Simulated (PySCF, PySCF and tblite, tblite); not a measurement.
# C₈H₈N₂: a path driven as rotation about a bond, and NMR exchange, part 2 of 2

PySCF and tblite. Atoms count from 0.

### 8 Shieldings, saddle of leg 1: PBE0/pcSseg-1

The job: settings as JSON, then the geometry in Å.

```
{"job": {"kind": "nmr", "xc": "PBE0", "basis": "pcSseg-1", "pop": false}, "charge": 0, "multiplicity": 1}
N     -1.424108     1.334702    -1.765160
C     -1.063891     0.441111    -0.713270
C     -2.025928    -0.312838    -0.102827
C     -1.677250    -1.201073     0.940666
C     -0.387502    -1.314371     1.346323
N      0.580608    -0.570160     0.747834
C      1.910791    -0.525861     0.990806
C      2.483227     0.382050     0.127505
C      1.471732     0.915351    -0.674653
C      0.281648     0.317049    -0.283701
H     -0.913481     1.095776    -2.611015
H     -1.153262     2.283328    -1.520079
H     -3.050563    -0.224955    -0.422729
H     -2.442480    -1.792078     1.416746
H     -0.068437    -1.976391     2.137049
H      2.362132    -1.133017     1.750740
H      3.525546     0.632089     0.083420
H      1.591218     1.649289    -1.447658
```

The log of the run:

```text
coarse grid: 15776 points
cycle   1  E = -418.4870633081  dE =  2.192e+00  |g| = 5.298e-01  |ddm| = 4.291e+00
cycle   2  E = -418.4309038714  dE =  5.616e-02  |g| = 7.362e-01  |ddm| = 1.286e+00
cycle   3  E = -418.5535551164  dE = -1.227e-01  |g| = 1.462e-01  |ddm| = 7.448e-01
cycle   4  E = -418.5585319271  dE = -4.977e-03  |g| = 4.278e-02  |ddm| = 1.771e-01
cycle   5  E = -418.5589150573  dE = -3.831e-04  |g| = 1.632e-02  |ddm| = 4.768e-02
cycle   6  E = -418.5589752098  dE = -6.015e-05  |g| = 4.826e-03  |ddm| = 2.253e-02
cycle   7  E = -418.5589807084  dE = -5.499e-06  |g| = 1.459e-03  |ddm| = 6.558e-03
final grid: 154624 points
cycle   8  E = -418.6128755672  dE = -4.241e-05  |g| = 8.553e-03  |ddm| = 5.300e-02
cycle   9  E = -418.6128679860  dE =  7.581e-06  |g| = 1.045e-02  |ddm| = 2.137e-02
cycle  10  E = -418.6128934150  dE = -2.543e-05  |g| = 1.746e-03  |ddm| = 1.175e-02
cycle  11  E = -418.6128941459  dE = -7.310e-07  |g| = 3.315e-04  |ddm| = 1.759e-03
cycle  12  E = -418.6128941698  dE = -2.385e-08  |g| = 1.311e-04  |ddm| = 4.241e-04
cycle  13  E = -418.6128941733  dE = -3.510e-09  |g| = 3.049e-05  |ddm| = 1.428e-04
cycle  14  E = -418.6128941734  dE = -1.260e-10  |g| = 2.024e-05  |ddm| = 4.301e-05
converged SCF energy = -418.6128941734

GIAO shielding tensors (ppm)
atom      isotropic    diamagn.    paramagn.     s11        s22        s33       span
  0 N      220.927     316.856     -95.929    180.270    236.825    245.686     65.416
  1 C       44.431     251.615    -207.184    -53.832     47.091    140.035    193.867
  2 C       61.703     248.454    -186.751    -33.447     57.815    160.741    194.188
  3 C       69.415     256.771    -187.356    -34.488     69.746    172.987    207.476
  4 C       60.281     248.793    -188.512    -27.241     65.374    142.711    169.952
  5 N       45.941     335.083    -289.141    -37.255    -17.367    192.446    229.700
  6 C       72.302     248.560    -176.258      8.082     78.192    130.632    122.550
  7 C       66.617     257.293    -190.676    -19.986     52.142    167.696    187.682
  8 C       86.176     253.388    -167.212     15.571     73.953    169.004    153.433
  9 C       47.705     253.502    -205.797    -34.029     43.813    133.331    167.360
 10 H       29.202      31.647      -2.444     23.576     25.687     38.343     14.768
 11 H       29.202      31.644      -2.442     23.580     25.681     38.346     14.766
 12 H       24.494      30.520      -6.026     20.653     24.643     28.187      7.534
 13 H       24.878      29.727      -4.849     21.059     26.464     27.110      6.051
 14 H       23.733      30.159      -6.425     18.084     25.365     27.750      9.666
 15 H       24.333      30.666      -6.333     19.347     26.764     26.887      7.541
 16 H       24.623      31.115      -6.492     21.309     25.836     26.725      5.417
 17 H       25.097      34.088      -8.991     20.502     26.927     27.861      7.359
```

Run time: 68 s. Hardware: 1 thread of Arm Neoverse N1, shared host; peak memory 0.97 GiB.

In short: HOMO -5.54 eV, LUMO -0.70 eV; dipole 1.05 D.

Orbitals, density, ELF and potential are computed afterwards from the orbital file.

Frontier orbitals at PBE0/pcSseg-1, with the share of their density that lies nearest to each atom:

| orbital | energy (eV) | lies on |
| --- | --- | --- |
| HOMO | -5.54 | C6, C8 about 20 % each; C2, C4 about 11 % each; C1, C9 about 8 % each |
| LUMO | -0.70 | C1, C4 about 22 % each; C2 12 %; C3 8 % |

ELF in a plane through or near 16 of the atoms.

Ten even steps from '0' (0.00) to '9' (1.00):
```
0000000000000000000000000000
0000000000000000000000000000
0000000000000010000000000000
0000000265100699600000000000
0000004999701999800010000000
0000004999933799303998100000
0000000488138633018999600000
0000000037237386657998100000
0000299863740156748241000000
0000499976452388338862210000
0000299966846734124248981000
0000010003375838568289995000
0000001577884256417469992000
0000018994364017996101410000
0000006887663019999100000000
0000001321210007998100000000
0000000000000000210000000000
0000000000000000000000000000
0000000000000000000000000000
0000000000000000000000000000
```
The map spans 12.2 Å across and 11.0 Å up, centred on the molecule. Atoms in the plane (x, y in Å): N0 (-1.7, -2.0), C1 (-1.2, -0.7), C2 (-2.0, 0.4), C3 (-1.5, 1.7), C4 (-0.1, 1.9), N5 (0.7, 0.9), C6 (2.1, 0.8), C7 (2.5, -0.5), C8 (1.3, -1.3), C9 (0.2, -0.5), H12 (-3.1, 0.2), H13 (-2.2, 2.6), H14 (0.3, 2.9), H15 (2.6, 1.7), H16 (3.5, -0.8), H17 (1.3, -2.4).

log10 of the density (e/Å³) in the same plane.

Ten even steps from '0' (-4.0) to '9' (2.1):
```
0000000000000000000000000000
0000000000000000000000000000
0000000111111222110000000000
0000001233323444321100000000
0000013455544565432222100000
0000023566656666434443210000
0000023466777966555664310000
0000134456766677666665310000
0001245667665579779654321000
0001356768765666666665432100
0001245666766686666766542100
0000234456696677667767643100
0000123456766566876555542100
0000024567865456665443321000
0000023456665445665322110000
0000012344544334443211000000
0000001223332222222100000000
0000000001111000110000000000
0000000000000000000000000000
0000000000000000000000000000
```
The map spans 12.2 Å across and 11.0 Å up, centred on the molecule. Atoms in the plane (x, y in Å): N0 (-1.7, -2.0), C1 (-1.2, -0.7), C2 (-2.0, 0.4), C3 (-1.5, 1.7), C4 (-0.1, 1.9), N5 (0.7, 0.9), C6 (2.1, 0.8), C7 (2.5, -0.5), C8 (1.3, -1.3), C9 (0.2, -0.5), H12 (-3.1, 0.2), H13 (-2.2, 2.6), H14 (0.3, 2.9), H15 (2.6, 1.7), H16 (3.5, -0.8), H17 (1.3, -2.4).

On the surface of density 0.002 e/bohr³ the electrostatic potential runs from -1.52 V near N0 to 1.33 V near H11.

### 9 Single-point energy: PBE0/pcSseg-1

The job: settings as JSON, then the geometry in Å.

```
{"job": {"kind": "sp", "xc": "PBE0", "basis": "pcSseg-1", "pop": false}, "charge": 0, "multiplicity": 1}
N     -1.355488     1.345359    -1.761907
C     -1.085347     0.426559    -0.702233
C     -2.041228    -0.334502    -0.082738
C     -1.681885    -1.219466     0.959626
C     -0.388756    -1.323824     1.356376
N      0.570035    -0.574410     0.750206
C      1.900242    -0.519712     0.981872
C      2.458972     0.392472     0.110863
C      1.439298     0.917077    -0.683655
C      0.258248     0.310833    -0.282053
H     -2.016466     2.052819    -1.455459
H     -1.776986     0.861820    -2.549214
H     -3.076463    -0.265381    -0.384654
H     -2.441646    -1.813991     1.440702
H     -0.062762    -1.983577     2.146191
H      2.362283    -1.122364     1.739294
H      3.499919     0.647734     0.060795
H      1.526458     1.647989    -1.460509
```

The log of the run:

```text
coarse grid: 15776 points
cycle   1  E = -418.4826605663  dE =  2.195e+00  |g| = 5.346e-01  |ddm| = 4.304e+00
cycle   2  E = -418.4241272466  dE =  5.853e-02  |g| = 7.450e-01  |ddm| = 1.415e+00
cycle   3  E = -418.5508168247  dE = -1.267e-01  |g| = 1.490e-01  |ddm| = 8.228e-01
cycle   4  E = -418.5559829401  dE = -5.166e-03  |g| = 4.286e-02  |ddm| = 1.814e-01
cycle   5  E = -418.5563733491  dE = -3.904e-04  |g| = 1.634e-02  |ddm| = 4.883e-02
cycle   6  E = -418.5564341261  dE = -6.078e-05  |g| = 4.722e-03  |ddm| = 2.231e-02
cycle   7  E = -418.5564393929  dE = -5.267e-06  |g| = 1.519e-03  |ddm| = 6.722e-03
final grid: 154624 points
cycle   8  E = -418.6106020921  dE = -4.023e-05  |g| = 8.769e-03  |ddm| = 4.821e-02
cycle   9  E = -418.6105927911  dE =  9.301e-06  |g| = 1.095e-02  |ddm| = 2.315e-02
cycle  10  E = -418.6106207327  dE = -2.794e-05  |g| = 1.882e-03  |ddm| = 1.301e-02
cycle  11  E = -418.6106215970  dE = -8.643e-07  |g| = 3.295e-04  |ddm| = 1.891e-03
cycle  12  E = -418.6106216204  dE = -2.342e-08  |g| = 1.421e-04  |ddm| = 4.139e-04
cycle  13  E = -418.6106216246  dE = -4.107e-09  |g| = 3.450e-05  |ddm| = 1.502e-04
cycle  14  E = -418.6106216247  dE = -1.728e-10  |g| = 2.235e-05  |ddm| = 5.007e-05
converged SCF energy = -418.6106216247
```

It took 27 s on 1 thread of Arm Neoverse N1, shared host; peak memory 0.73 GiB.

In short: HOMO -5.38 eV, LUMO -0.69 eV; dipole 2.12 D.

### 10 Kinetics and line shapes

The job: settings as JSON, then the geometry in Å.

```
{"job": {"smiles": "Nc1cccn2cccc12", "charge": 0, "mult": 1, "motion": "rotation", "what": "aryl amine", "atoms": [1, 0], "drives": [{"terms": [["t", [2, 1, 0, 10], 0.25], ["t", [2, 1, 0, 11], 0.25], ["t", [9, 1, 0, 10], 0.25], ["t", [9, 1, 0, 11], 0.25]], "by": 180, "n": 12}], "flip": [1, 0], "study": "path", "level": {"kind": "nmr", "xc": "PBE0", "basis": "pcSseg-1"}, "fields": [250, 700, 800], "first": 4, "seed": 363, "kind": "path"}, "charge": 0, "multiplicity": 1}
N     -2.149414     2.283072    -1.428512
C     -1.894493     1.473484    -0.343188
C     -2.886356     0.767844     0.296643
C     -2.566166    -0.106836     1.354688
C     -1.281165    -0.262341     1.762963
N     -0.288750     0.435082     1.139316
C      1.041227     0.436225     1.384303
C      1.649300     1.301974     0.501324
C      0.658681     1.851281    -0.313625
C     -0.553365     1.303823     0.090451
H     -1.451887     2.977192    -1.638179
H     -3.101828     2.591527    -1.537054
H     -3.914156     0.879426    -0.012594
H     -3.353930    -0.654067     1.846798
H     -0.983288    -0.914563     2.568546
H      1.467616    -0.169072     2.159908
H      2.700390     1.511341     0.453719
H      0.809002     2.555720    -1.107990
```

The log of the run:

```text
stationary points (kcal/mol above the start)
  n  kind          group   xTB      DFT    lowest mode
  0  minimum      C1       0.00     0.00     152.4
  1  saddle       Cs       7.64     4.84    -302.6
  2  saddle       Cs       8.98     6.35    -364.8
  3  minimum      C1      -0.00     0.00     152.3

GFN2-xTB energies: T/K, barrier G, reaction G (kcal/mol), k forward, k back (1/s)
 150.00     7.31    -0.00         70       69.6
 200.00     7.33    -0.00   4.19e+04   4.17e+04
 250.00     7.38    -0.00      2e+06   1.99e+06
 298.15     7.43    -0.00   2.46e+07   2.45e+07
 350.00     7.52    -0.00   1.71e+08   1.71e+08
 400.00     7.61    -0.00   6.94e+08   6.92e+08
 500.00     7.85    -0.00   4.95e+09   4.94e+09

PBE0/pcSseg-1 + D3(BJ) energies: T/K, barrier G, reaction G (kcal/mol), k forward, k back (1/s)
 150.00     4.51    -0.00   8.51e+05   8.46e+05
 200.00     4.53    -0.00   4.81e+07   4.78e+07
 250.00     4.57    -0.00   5.55e+08   5.53e+08
 298.15     4.63    -0.00   2.73e+09   2.72e+09
 350.00     4.71    -0.00   9.39e+09   9.36e+09
 400.00     4.81    -0.00   2.29e+10   2.28e+10
 500.00     5.04    -0.00   8.05e+10   8.03e+10
```

Barriers by level (kcal/mol; entropies in cal/(mol K)). Zero-point and thermal terms come from xTB in every row. ΔG‡ leaves symmetry out; the rate counts one path and all 2 saddles; effective ΔG‡, where given, is the barrier that would give that rate by Eyring's equation alone:

| level | ΔE‡ | with zero-point | ΔH‡ | ΔS‡ | ΔG‡ (298 K) | ΔE of reaction | k at 298 K (1/s) | effective ΔG‡ |
| --- | --- | --- | --- | --- | --- | --- | --- | --- |
| GFN2-xTB | 7.64 | 7.31 | 7.01 | -1.4 | 7.43 | 0.00 | 2.5e+07 | 7.37 |
| PBE0/pcSseg-1 + D3(BJ) | 4.84 | 4.50 | 4.21 | -1.4 | 4.63 | 0.00 | 2.7e+09 | 4.58 |

Sites that the driver pairs across this motion, and where their lines would merge (no couplings; faster rotations or exchange between molecules can average them sooner):

| nucleus | sites: shielding (ppm) | proton frequency (MHz) | spread (Hz) | coalescence (K) | lines at 298 K |
| --- | --- | --- | --- | --- | --- |
| 1H | H10: 27.84; H11: 28.06 | 250 | 55 | 96 | 1 |
| 1H | H10: 27.84; H11: 28.06 | 700 | 154 | 100 | 1 |
| 1H | H10: 27.84; H11: 28.06 | 800 | 176 | 101 | 1 |

### 11 Nudged elastic band, band settings drawn wide

The job: settings as JSON, then the geometry in Å.

```
{"job": {"images": 9, "spring": 0.05, "start": "idpp", "climb": false, "fmax": 0.03, "method": "GFN2-xTB", "steps": 200, "xc": "GFN2-xTB", "basis": "xTB", "kind": "neb"}, "charge": 0, "multiplicity": 1}
N     -2.149414     2.283072    -1.428512
C     -1.894493     1.473484    -0.343188
C     -2.886356     0.767844     0.296643
C     -2.566166    -0.106836     1.354688
C     -1.281165    -0.262341     1.762963
N     -0.288750     0.435082     1.139316
C      1.041227     0.436225     1.384303
C      1.649300     1.301974     0.501324
C      0.658681     1.851281    -0.313625
C     -0.553365     1.303823     0.090451
H     -1.451887     2.977192    -1.638179
H     -3.101828     2.591527    -1.537054
H     -3.914156     0.879426    -0.012594
H     -3.353930    -0.654067     1.846798
H     -0.983288    -0.914563     2.568546
H      1.467616    -0.169072     2.159908
H      2.700390     1.511341     0.453719
H      0.809002     2.555720    -1.107990
```

The log of the run:

```text
image   E - E0 / eV
  0       0.0000
  1       0.0004
  2       0.0258
  3       0.1728
  4       0.3898
  5       0.1748
  6       0.0276
  7       0.0006
  8      -0.0000
```

The highest point is number 4, 9.0 kcal/mol above the first.

### 12 Results

What follows sums up all 2 parts.

| quantity | value |
| --- | --- |
| barrier (PBE0/pcSseg-1 + D3(BJ)) | ΔE‡ 4.8, ΔG‡(298 K) 4.6 kcal/mol |
| barrier (GFN2-xTB) | ΔE‡ 7.6 kcal/mol |
| rate at 298 K | 2.7e+09 s⁻¹ |
| end of the path | the start, renumbered or mirrored |
| coalescence of 1H H10 | 101 K at 800 MHz |

In words: DFT puts the top 4.8 kcal/mol above the start (xTB: 7.6); the rate from the DFT barrier is 2.7e+09 s⁻¹ at 298 K. An error of 1.4 kcal/mol changes that rate tenfold. The 1H lines of H10 and its partners, 176 Hz apart at 800 MHz, merge at 101 K, so by this path alone the exchange at 298 K is fast for them; other paths were not followed.
